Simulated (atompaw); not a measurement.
# A PAW (atompaw) potential for Rh, from input to tests

Task: generate the file, and judge it by its logarithmic derivatives, its ghosts and its cutoff.

The numbers are computed with atompaw 4.2.0.5 (PBEsol, scalar-relativistic, spin-unpolarised reference atom).

### Step 1. The design

Typed settings, in words:

```json
{
 "element": "rhodium (Rh, Z = 45)",
 "type": "PAW",
 "frozen core": "[Ar] 3d10",
 "valence charge": "17",
 "reference configuration": "4s2 4p6 4d7 5s0 5p0 (charge +2)",
 "partial waves": "4s (bound): rc 1.60 bohr; 5s (bound, empty): rc 2.10 bohr; 4p (bound): rc 1.90 bohr; 5p (bound, empty): rc 2.10 bohr; 4d (bound): rc 2.10 bohr; 4d channel at 2.5 Ry: rc 1.40 bohr",
 "local potential": "bessel scheme, radius 1.50 bohr",
 "core correction": "smooth core density matched at 1.55 bohr",
 "augmentation charge": "sinc compensation charge, radius 1.60 bohr; PAW radius 2.10 bohr; waves and projectors: custom rrkj vanderbiltortho"
}
```

The outer shells as boxes (Hund's rule for the drawing; the calculation is spin-unpolarised):

```
[Ar] core
3d [↑↓][↑↓][↑↓][↑↓][↑↓]
4s [↑↓]
4p [↑↓][↑↓][↑↓]
4d [↑↓][↑↓][↑ ][↑ ][↑ ]
5s [  ]
5p [  ][  ][  ]
```

### Step 2. The generation run

Rh.input

```
Rh 45
GGA-PBESOL scalarrelativistic loggrid 1500 logderivrange -10 5 376
5 5 4 0 0 0
5 0 0
5 1 0
4 2 7
0 0 0
c
c
c
v
v
c
c
v
v
c
v
2
2.10 1.60 1.50 1.55
n
n
y
2.5
n
custom rrkj vanderbiltortho sinc
bessel
1.60
2.10
1.90
2.10
2.10
1.40
PWSCFOUT
UPFDX 0.0125d0 UPFXMIN -7.d0 UPFZMESH 45.d0
END
```

Run with:

```sh
$ atompaw < Rh.input > Rh.log
```

What the program wrote to the file Rh (summary file):

```text
 Completed calculations for Rh (AE)

 Exchange-correlation type: GGA, Perdew-Burke-Ernzerhof modified (PBEsol)

 Radial integration grid is logarithmic 
 r0 =   1.9184428E-04 h =   8.6329924E-03   n =      1500 rmax =   8.0000000E+01

 Scalar relativistic calculation

 AEatom converged in  23 iterations
   nz     =  45.00
   delta  =       7.445272327553E-17

 All Electron Orbital energies:         
  n  l      occupancy      energy
  1  0      2.0000000E+00 -1.6938966E+03
  2  0      2.0000000E+00 -2.4691975E+02
  3  0      2.0000000E+00 -4.5380108E+01
  4  0      2.0000000E+00 -7.5973878E+00
  5  0      0.0000000E+00 -1.4401427E+00
  2  1      6.0000000E+00 -2.2149272E+02
  3  1      6.0000000E+00 -3.7022527E+01
  4  1      6.0000000E+00 -5.2320093E+00
  5  1      0.0000000E+00 -1.0020231E+00
  3  2      1.0000000E+01 -2.3649005E+01
  4  2      7.0000000E+00 -1.8915787E+00

 Total energy
   Total                    :    -9561.47172823456822

 ---
 Completed calculations for Rh (SC)

 Exchange-correlation type: GGA, Perdew-Burke-Ernzerhof modified (PBEsol)

 Radial integration grid is logarithmic 
 r0 =   1.9184428E-04 h =   8.6329924E-03   n =      1500 rmax =   8.0000000E+01

 Scalar relativistic calculation

 SCatom converged in   4 iterations
   nz     =  45.00
   delta  =       8.000475268526E-16

 Valence Electron Orbital energies:         
  n  l      occupancy      energy
   4  0      2.0000000E+00 -7.5973878E+00
   5  0      0.0000000E+00 -1.4401427E+00
   4  1      6.0000000E+00 -5.2320093E+00
   5  1      0.0000000E+00 -1.0020231E+00
   4  2      7.0000000E+00 -1.8915787E+00

 Total energy
   Total                    :    -9561.47172823362598
   Valence                  :     -462.82864506634377

 PAW parameters: 
       lmax =            2
         rc =    2.1116051287554125     
        irc =         1079
   rc_shape =    1.6018572185025999     
    rc_vloc =    1.5079110918850045     
    rc_core =    1.5608984705985998     
   Vloc: truncated form - Vps(r)=A.sin(qr)/r for r<rc
   Projector type: RRKJ pseudization + Vanderbilt ortho.
   Sinc^2 compensation charge shape zeroed at   1.6019E+00

 Number of basis functions     6
 No.   n  nodes  l      Energy         Cp coeff         Occ
  1    4    3    0   -0.7597388E+01 -0.5036420E+00  0.2000000E+01
  2    5    4    0   -0.1440143E+01  0.2492382E+01  0.0000000E+00
  3    4    2    1   -0.5232009E+01 -0.9910887E+00  0.6000000E+01
  4    5    3    1   -0.1002023E+01  0.1089988E+02  0.0000000E+00
  5    4    1    2   -0.1891579E+01 -0.1465148E+01  0.7000000E+01
  6  999    2    2    0.2500000E+01 -0.5655538E+00  0.0000000E+00

 Eigenvalues of overlap operator (in the basis of projectors):
    1        2.92634904E-01
    2        1.15463441E+00
    3        2.87076565E+00
    4        3.93697902E+00
    5        2.29512446E+01
    6        9.60529657E+01

 Orbital leakage outside PAW augmentation regions
   orb  is_core?  %out_of_sphere
   1 0    T           0.00
   2 0    T           0.00
   3 0    T           0.00
   4 0    F           0.48
   5 0    F          72.86
   2 1    T           0.00
   3 1    T           0.00
   4 1    F           1.56
   5 1    F          86.79
   3 2    T           0.00
   4 2    F          13.63

 Summary of PAW energies
   Total valence energy     :   -462.82870717551253
   Smooth energy            :     87.21226625439904
   One center               :   -550.04097342991156
   Smooth kinetic           :     45.41320133293684
   Vloc energy              :     21.43620182151027
   Smooth exch-corr         :    -14.83041994248988
   One-center xc            :   -256.14918218968944
```

It took 1.5 s on 1 thread, shared host.

Partial waves on a coarse radial grid (AE all-electron, PS pseudo):

| r (bohr) | 5p AE | 5p PS | 5s AE | 5s PS |
| --- | --- | --- | --- | --- |
| 0.081 | -0.1176 | -0.0008 | -0.1392 | -0.0048 |
| 0.162 | 0.0367 | -0.0031 | -0.0067 | -0.0088 |
| 0.242 | 0.1673 | -0.0065 | 0.1918 | -0.0110 |
| 0.323 | 0.1692 | -0.0108 | 0.2112 | -0.0107 |
| 0.404 | 0.0813 | -0.0153 | 0.0940 | -0.0073 |
| 0.485 | -0.0378 | -0.0194 | -0.0676 | 0.0000 |
| 0.565 | -0.1476 | -0.0222 | -0.2094 | 0.0114 |
| 0.646 | -0.2314 | -0.0230 | -0.3066 | 0.0275 |
| 0.727 | -0.2816 | -0.0211 | -0.3506 | 0.0485 |
| 0.808 | -0.2993 | -0.0157 | -0.3464 | 0.0743 |
| 0.888 | -0.2893 | -0.0064 | -0.3047 | 0.1044 |
| 0.969 | -0.2574 | 0.0074 | -0.2352 | 0.1393 |
| 1.050 | -0.2095 | 0.0261 | -0.1484 | 0.1782 |
| 1.131 | -0.1507 | 0.0498 | -0.0523 | 0.2205 |
| 1.212 | -0.0854 | 0.0781 | 0.0464 | 0.2655 |
| 1.292 | -0.0178 | 0.1106 | 0.1421 | 0.3119 |
| 1.373 | 0.0512 | 0.1475 | 0.2341 | 0.3598 |
| 1.454 | 0.1190 | 0.1877 | 0.3190 | 0.4079 |
| 1.535 | 0.1840 | 0.2303 | 0.3956 | 0.4551 |
| 1.615 | 0.2447 | 0.2740 | 0.4626 | 0.5001 |
| 1.696 | 0.3018 | 0.3187 | 0.5213 | 0.5428 |
| 1.777 | 0.3544 | 0.3629 | 0.5712 | 0.5821 |
| 1.858 | 0.4020 | 0.4056 | 0.6123 | 0.6169 |
| 1.938 | 0.4443 | 0.4454 | 0.6451 | 0.6466 |
| 2.019 | 0.4821 | 0.4823 | 0.6708 | 0.6710 |
| 2.100 | 0.5152 | 0.5152 | 0.6896 | 0.6896 |

### Step 3. Does it scatter like the atom?

Taken from the files of the generation run. The phase is arctan(r·u′/u) with u = r·R, unwrapped, with energies in Ry. A pole is an energy at which the radial function vanishes at the test radius. The pseudo phase is shifted by a multiple of π to meet the all-electron one at the reference energy. Levels narrower than the energy grid can be missing from the poles. The last column is the largest difference on the grid between −1 and +1 Ry.

| channel | radius (bohr) | reference (Ry) | poles AE | poles PS | window around the reference with phases within 0.05 rad (Ry) | largest difference near zero (rad) |
| --- | --- | --- | --- | --- | --- | --- |
| s | 2.11 | -1.44 | -7.49, 3.67 | -7.49, 3.08 | below 4.2 | 0.016 |
| p | 2.11 | -1.00 | -5.01 | -5.01 | the whole range | 0.031 |
| d | 2.11 | -1.89 | -1.15 | -1.15 | the whole range | 0.001 |

Phases (rad) along the scan:

| E (Ry) | p AE | p PS | s AE | s PS |
| --- | --- | --- | --- | --- |
| -10.00 | 1.395 | 1.397 | 1.384 | 1.383 |
| -9.52 | 1.388 | 1.390 | 1.374 | 1.372 |
| -9.04 | 1.380 | 1.382 | 1.360 | 1.358 |
| -8.56 | 1.371 | 1.373 | 1.336 | 1.334 |
| -8.08 | 1.360 | 1.362 | 1.271 | 1.269 |
| -7.60 | 1.346 | 1.348 | -1.355 | -1.355 |
| -7.12 | 1.327 | 1.329 | -1.713 | -1.714 |
| -6.64 | 1.298 | 1.300 | -1.756 | -1.758 |
| -6.16 | 1.240 | 1.243 | -1.781 | -1.783 |
| -5.68 | 1.018 | 1.022 | -1.803 | -1.805 |
| -5.20 | -1.378 | -1.378 | -1.825 | -1.827 |
| -4.72 | -1.676 | -1.675 | -1.851 | -1.853 |
| -4.24 | -1.748 | -1.746 | -1.881 | -1.883 |
| -3.76 | -1.791 | -1.789 | -1.919 | -1.922 |
| -3.28 | -1.828 | -1.827 | -1.971 | -1.973 |
| -2.80 | -1.867 | -1.866 | -2.045 | -2.047 |
| -2.32 | -1.914 | -1.913 | -2.158 | -2.160 |
| -1.84 | -1.975 | -1.974 | -2.352 | -2.353 |
| -1.36 | -2.062 | -2.062 | -2.714 | -2.714 |
| -0.88 | -2.197 | -2.197 | -3.315 | -3.319 |
| -0.40 | -2.433 | -2.431 | -3.880 | -3.891 |
| 0.08 | -2.868 | -2.857 | -4.204 | -4.217 |
| 0.56 | -3.492 | -3.464 | -4.379 | -4.394 |
| 1.04 | -3.978 | -3.947 | -4.485 | -4.501 |
| 1.52 | -4.245 | -4.218 | -4.555 | -4.573 |
| 2.00 | -4.395 | -4.370 | -4.605 | -4.626 |
| 2.48 | -4.488 | -4.465 | -4.643 | -4.668 |
| 2.96 | -4.552 | -4.529 | -4.675 | -4.704 |
| 3.44 | -4.599 | -4.576 | -4.701 | -4.736 |
| 3.92 | -4.635 | -4.612 | -4.724 | -4.768 |
| 4.40 | -4.664 | -4.640 | -4.745 | -4.801 |
| 4.88 | -4.689 | -4.664 | -4.766 | -4.838 |

### Step 4. Plane-wave convergence, by spherical Bessel functions

This step uses the generator's waves and projectors in a separate script. Basis: spherical Bessel functions vanishing at 20 bohr, q² up to the cutoff; potential fixed at the reference.

All-electron valence levels (Ry): 4s -7.5974, 5s -1.4401, 4p -5.2320, 5p -1.0020, 4d -1.8916. The lowest levels of each channel (Ry) by cutoff; the last column sums, over occupied levels, occupation times the distance from the level at 400 Ry. A positive value at high cutoff is not a bound level.

| cutoff (Ry) | s #1 | s #2 | p #1 | p #2 | d #1 | f #1 | Σ f·Δε (mRy) |
| --- | --- | --- | --- | --- | --- | --- | --- |
| 8 | -6.5745 | -1.4376 | -3.5292 | -0.9604 | -1.4688 | -0.2873 | 15223.0 |
| 12 | -7.4262 | -1.4396 | -4.9450 | -1.0002 | -1.7702 | -0.2880 | 2914.5 |
| 21 | -7.5950 | -1.4401 | -5.2289 | -1.0019 | -1.8891 | -0.2883 | 41.2 |
| 30 | -7.5967 | -1.4402 | -5.2313 | -1.0020 | -1.8912 | -0.2883 | 8.7 |
| 45 | -7.5973 | -1.4402 | -5.2320 | -1.0020 | -1.8916 | -0.2884 | 0.9 |
| 55 | -7.5974 | -1.4402 | -5.2320 | -1.0021 | -1.8916 | -0.2884 | 0.6 |
| 400 | -7.5974 | -1.4402 | -5.2320 | -1.0021 | -1.8916 | -0.2884 | 0.0 |

The sum stays within 10 mRy from 30 Ry and within 1 mRy from 45 Ry. The sum leaves out empty levels, which can need more. Ghost test: no level below the all-electron spectrum of its channel (s, p, d, f tested).

### Step 5. Outcome

```
                                                quantity                                      value
               cutoffs for 10 and 1 mRy, occupied levels                            30 Ry and 45 Ry
                                            bound ghosts                                 none found
largest phase difference near zero energy, channels read                                  0.031 rad
         lowest eigenvalue of the overlap (Bessel basis)                                  0.425 (s)
        share of valence orbitals outside the PAW sphere  4s 0 %, 5s 73 %, 4p 2 %, 5p 87 %, 4d 14 %
                                                UPF file                                    written
```

What this shows: By its cutoff, 30 Ry for the looser tolerance, it is soft on the atom at that tolerance. The Bessel-basis test finds no level below the valence levels. Of the channels read, p scatters worst near zero energy, by up to 0.03 rad. These are tests on the free atom; a crystal test is still owed.
